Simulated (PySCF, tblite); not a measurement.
# C₄H₅NO: Lewis adducts, part 2 of 2

tblite 0.8.0 and PySCF 2.14.0. Atoms count from 0. The steps go on from the part before.

## 11. Single point (C4H6NO−): wB97X-D3(BJ)/ma-def2-TZVP

Geometry: PBE0-D3(BJ)/ma-def2-SVP.

What the job is given:

```
{"job": {"kind": "sp", "xc": "wB97X", "basis": "ma-def2-TZVP", "d3": "d3bj", "grid": 2}, "charge": -1, "multiplicity": 1}
N      3.023547    -0.943321     0.242409
C      2.021057    -0.363198     0.145309
C      0.771220     0.362402     0.039551
C     -0.489277    -0.430202     0.374310
C     -1.705800     0.422842    -0.096827
O     -1.587439     0.861019    -1.339215
H      0.839089     1.260438     0.679153
H      0.593369     0.724653    -0.996269
H     -0.474716    -1.376597    -0.194214
H     -0.542903    -0.673250     1.453013
H     -2.610664    -0.234219     0.111450
H     -1.797021     1.243621     0.698163
```

What it wrote:

```text
coarse grid: 10216 points
cycle   1  E = -285.9956105317  dE =  8.053e-01  |g| = 1.048e+00  |ddm| = 2.651e+00
cycle   2  E = -285.2993349038  dE =  6.963e-01  |g| = 2.060e+00  |ddm| = 3.575e+02
cycle   3  E = -286.2237759221  dE = -9.244e-01  |g| = 2.087e-01  |ddm| = 3.536e+02
cycle   4  E = -286.2286944328  dE = -4.919e-03  |g| = 1.788e-01  |ddm| = 1.478e+00
cycle   5  E = -286.2349549822  dE = -6.261e-03  |g| = 2.450e-02  |ddm| = 1.347e+00
cycle   6  E = -286.2351341175  dE = -1.791e-04  |g| = 1.033e-02  |ddm| = 5.524e-01
cycle   7  E = -286.2351722834  dE = -3.817e-05  |g| = 1.856e-03  |ddm| = 2.263e-01
cycle   8  E = -286.2351767789  dE = -4.495e-06  |g| = 6.734e-04  |ddm| = 9.307e-02
final grid: 99264 points
cycle   9  E = -286.2223376936  dE = -4.323e-05  |g| = 4.514e-03  |ddm| = 9.911e-02
cycle  10  E = -286.2223366612  dE =  1.032e-06  |g| = 5.285e-03  |ddm| = 2.705e-02
cycle  11  E = -286.2223413706  dE = -4.709e-06  |g| = 5.223e-04  |ddm| = 2.155e-02
cycle  12  E = -286.2223414420  dE = -7.139e-08  |g| = 2.388e-04  |ddm| = 3.550e-03
cycle  13  E = -286.2223414614  dE = -1.934e-08  |g| = 6.853e-05  |ddm| = 2.489e-03
cycle  14  E = -286.2223414645  dE = -3.176e-09  |g| = 5.154e-05  |ddm| = 1.729e-03
converged SCF energy = -286.2223414645
```

Run time: 12 s. Hardware: 1 thread of Arm Neoverse V2, shared host; peak memory 0.99 GiB.

## 12. Single point (C₄H₆NO−): wB97X-D3(BJ)/ma-def2-TZVP in water

Geometry: PBE0-D3(BJ)/ma-def2-SVP.

The job, as its differences from that of step 11:

```diff
@@ -1,2 +1,2 @@
-{"job": {"kind": "sp", "xc": "wB97X", "basis": "ma-def2-TZVP", "d3": "d3bj", "grid": 2}, "charge": -1, "multiplicity": 1}
+{"job": {"kind": "sp", "xc": "wB97X", "basis": "ma-def2-TZVP", "d3": "d3bj", "grid": 2, "solvent": "water"}, "charge": -1, "multiplicity": 1}
 N      3.023547    -0.943321     0.242409
```

What it wrote:

```text
final grid: 99264 points
cycle   1  E = -286.3191752721  dE = -4.066e-03  |g| = 5.644e-02  |ddm| = 2.632e+00
cycle   2  E = -286.3193734687  dE = -1.982e-04  |g| = 6.652e-02  |ddm| = 5.415e-01
cycle   3  E = -286.3201615114  dE = -7.880e-04  |g| = 7.410e-03  |ddm| = 1.134e-01
cycle   4  E = -286.3202118010  dE = -5.029e-05  |g| = 4.309e-03  |ddm| = 1.692e-01
cycle   5  E = -286.3202195743  dE = -7.773e-06  |g| = 1.495e-03  |ddm| = 4.336e-02
cycle   6  E = -286.3202205697  dE = -9.954e-07  |g| = 6.610e-04  |ddm| = 1.110e-02
cycle   7  E = -286.3202207857  dE = -2.160e-07  |g| = 2.013e-04  |ddm| = 5.358e-03
cycle   8  E = -286.3202208242  dE = -3.849e-08  |g| = 3.789e-05  |ddm| = 3.319e-03
cycle   9  E = -286.3202208261  dE = -1.884e-09  |g| = 1.385e-05  |ddm| = 8.088e-04
converged SCF energy = -286.3202208261
```

Wall time 12 s (1 thread of Arm Neoverse V2, shared host); peak memory 1.2 GiB.

## 13. Single point (C₄H₅NO): wB97X-D3(BJ)/ma-def2-TZVP in water

Geometry: PBE0-D3(BJ)/ma-def2-SVP.

What the job is given:

```
{"job": {"kind": "sp", "xc": "wB97X", "basis": "ma-def2-TZVP", "d3": "d3bj", "grid": 2, "solvent": "water"}, "charge": 0, "multiplicity": 1}
N      2.988432    -0.741274     0.786023
C      2.032553    -0.239545     0.369208
C      0.811101     0.368526    -0.140523
C     -0.435658    -0.398660     0.285635
C     -1.704883     0.214380    -0.233297
O     -1.751621     1.204636    -0.913841
H      0.758539     1.411194     0.210263
H      0.870851     0.423298    -1.238868
H     -0.403152    -1.447745    -0.058074
H     -0.516359    -0.462466     1.385217
H     -2.641419    -0.323409     0.060610
```

What it wrote:

```text
final grid: 93896 points
cycle   1  E = -285.6126790462  dE = -2.018e-03  |g| = 7.065e-02  |ddm| = 3.955e-01
cycle   2  E = -285.6122526620  dE =  4.264e-04  |g| = 8.873e-02  |ddm| = 2.042e-01
cycle   3  E = -285.6137523045  dE = -1.500e-03  |g| = 6.874e-03  |ddm| = 5.497e-02
cycle   4  E = -285.6137775409  dE = -2.524e-05  |g| = 3.243e-03  |ddm| = 6.752e-02
cycle   5  E = -285.6137798872  dE = -2.346e-06  |g| = 8.253e-04  |ddm| = 9.672e-03
cycle   6  E = -285.6137800881  dE = -2.009e-07  |g| = 2.549e-04  |ddm| = 4.249e-03
cycle   7  E = -285.6137801106  dE = -2.250e-08  |g| = 4.819e-05  |ddm| = 1.445e-03
cycle   8  E = -285.6137801123  dE = -1.712e-09  |g| = 1.317e-05  |ddm| = 4.511e-04
converged SCF energy = -285.6137801123
```

Wall time 9.8 s (1 thread of Arm Neoverse V2, shared host); peak memory 1.2 GiB.

## 14. Single point (H−): wB97X-D3(BJ)/aug-cc-pVQZ in water

Geometry: atom.

What the job is given:

```
{"job": {"kind": "sp", "xc": "wB97X", "basis": "aug-cc-pVQZ", "d3": "d3bj", "grid": 2, "solvent": "water"}, "charge": -1, "multiplicity": 1}
H      0.000000     0.000000     0.000000
```

What it wrote:

```text
final grid: 5376 points
cycle   1  E = -0.6614420995  dE = -2.547e-02  |g| = 6.532e-02  |ddm| = 5.429e-01
cycle   2  E = -0.6652462387  dE = -3.804e-03  |g| = 2.347e-02  |ddm| = 2.432e-01
cycle   3  E = -0.6659878806  dE = -7.416e-04  |g| = 2.179e-03  |ddm| = 1.383e-01
cycle   4  E = -0.6659961588  dE = -8.278e-06  |g| = 1.140e-04  |ddm| = 1.503e-02
cycle   5  E = -0.6659961632  dE = -4.400e-09  |g| = 1.569e-05  |ddm| = 4.564e-04
converged SCF energy = -0.6659961632
```


## 15. Single point (CH₃−): wB97X-D3(BJ)/ma-def2-TZVP in water

Geometry: PBE0-D3(BJ)/ma-def2-SVP.

What the job is given:

```
{"job": {"kind": "sp", "xc": "wB97X", "basis": "ma-def2-TZVP", "d3": "d3bj", "grid": 2, "solvent": "water"}, "charge": -1, "multiplicity": 1}
C      0.132473    -0.101303     0.226832
H      0.872309    -0.010293    -0.598983
H     -0.683927    -0.781647    -0.101811
H     -0.300412     0.903247     0.428426
```

What it wrote:

```text
final grid: 27328 points
cycle   1  E = -39.9879738974  dE = -5.309e-03  |g| = 5.092e-02  |ddm| = 3.500e-01
cycle   2  E = -39.9888286945  dE = -8.548e-04  |g| = 3.728e-02  |ddm| = 1.476e-01
cycle   3  E = -39.9892805464  dE = -4.519e-04  |g| = 8.084e-03  |ddm| = 4.091e-02
cycle   4  E = -39.9893785928  dE = -9.805e-05  |g| = 1.734e-03  |ddm| = 6.262e-02
cycle   5  E = -39.9893869827  dE = -8.390e-06  |g| = 6.739e-04  |ddm| = 1.199e-02
cycle   6  E = -39.9893883185  dE = -1.336e-06  |g| = 1.450e-04  |ddm| = 5.559e-03
cycle   7  E = -39.9893883660  dE = -4.747e-08  |g| = 5.053e-05  |ddm| = 9.813e-04
cycle   8  E = -39.9893883698  dE = -3.803e-09  |g| = 5.314e-06  |ddm| = 3.288e-04
converged SCF energy = -39.9893883698
```

Run time: 0.37 s. Hardware: 1 thread of Arm Neoverse V2, shared host.

## 16. Lewis adducts: wB97X-D3(BJ)/ma-def2-TZVP

This step combines the energies above: geometries from PBE0-D3(BJ)/ma-def2-SVP, zero-point and thermal terms from PBE0-D3(BJ)/ma-def2-SVP.

What the job is given:

```
{"job": {"kind": "la", "atoms": [4], "partners": ["H-", "CH3-"], "geom": {"xc": "PBE0", "basis": "ma-def2-SVP", "d3": "d3bj", "grid": 1}, "hess": 1, "level": {"xc": "wB97X", "basis": "ma-def2-TZVP", "d3": "d3bj", "solvents": ["water"]}}, "charge": 0, "multiplicity": 1}
N      2.988432    -0.741274     0.786023
C      2.032553    -0.239545     0.369208
C      0.811101     0.368526    -0.140523
C     -0.435658    -0.398660     0.285635
C     -1.704883     0.214380    -0.233297
O     -1.751621     1.204636    -0.913841
H      0.758539     1.411194     0.210263
H      0.870851     0.423298    -1.238868
H     -0.403152    -1.447745    -0.058074
H     -0.516359    -0.462466     1.385217
H     -2.641419    -0.323409     0.060610
```

Output (the driver's rows laid out field by field):

```text
Lewis adducts, wB97X-D3(BJ)/ma-def2-TZVP // PBE0-D3(BJ)/ma-def2-SVP

row 1
  formula                 C4H6NO
  charge                  -1
  multiplicity            1
  smiles                  N#CCCC[O-]
  kept                    yes
  pieces                  1
  point_group             C1
  partner                 H-
  start_atom              4
  bound_to                4 C 1.146
  nearest                 4 C 1.146
  parent_bonds_kept       yes
  electronic              225.11
  enthalpy                208.59
  free_energy             175.71
  solution                water 89.67
  partner_charge          -0.006

row 2
  formula                 C5H8NO
  charge                  -1
  multiplicity            1
  smiles                  C[C@H]([O-])CCC#N
  kept                    yes
  pieces                  1
  point_group             C1
  partner                 CH3-
  start_atom              4
  bound_to                4 C 1.551
  nearest                 4 C 1.551
  parent_bonds_kept       yes
  electronic              282.6
  enthalpy                268.23
  free_energy             218.16
  solution                water 174.48
  partner_charge          -0.125
```

It took 23 min on 1 thread of Arm Neoverse V2, shared host.

Some single points behind these values are not shown above.

Energy given off on binding (kJ/mol, gas phase, 298 K for the thermal columns):

| partner | nearest atom | electronic | enthalpy | free energy |
| --- | --- | --- | --- | --- |
| H- | C4, 1.15 Å | 225.1 | 208.6 | 175.7 |
| CH3- | C4, 1.55 Å | 282.6 | 268.2 | 218.2 |

Enthalpies in a continuum (kJ/mol, same sign): water: H- 89.7, CH3- 174.5.

## 17. What came out

The summary covers parts 1 to 2.

| quantity | value |
| --- | --- |
| strongest single infrared mode (GFN2-xTB) | 1796 cm⁻¹, 288 km/mol |
| zero-point energy (GFN2-xTB) | 51.0 kcal/mol |
| point group | Cs |
| rotational constants (main isotopes) | 16.25, 1.61, 1.49 GHz |
| binding enthalpy (−ΔH), H- (wB97X-D3(BJ)/ma-def2-TZVP) | 208.6 kJ/mol |
| binding enthalpy (−ΔH), CH3- (wB97X-D3(BJ)/ma-def2-TZVP) | 268.2 kJ/mol |

In words: All 27 modes are real, so the xTB geometry is a minimum. The strongest single mode, at 1796 cm⁻¹, moves mainly C4 and O5. Unscaled tight-binding wavenumbers are off by several per cent, some by more. Its intensities can rank the bands wrongly. Over 3 steps the energy fell by 0.039 eV; of the close pairs, C1–C2 changed most, 1.439 to 1.457 Å (PBE0/ma-def2-SVP). At wB97X-D3(BJ)/ma-def2-TZVP the binding enthalpy (−ΔH) runs from 208.6 kJ/mol (H-) to 268.2 kJ/mol (CH3-).
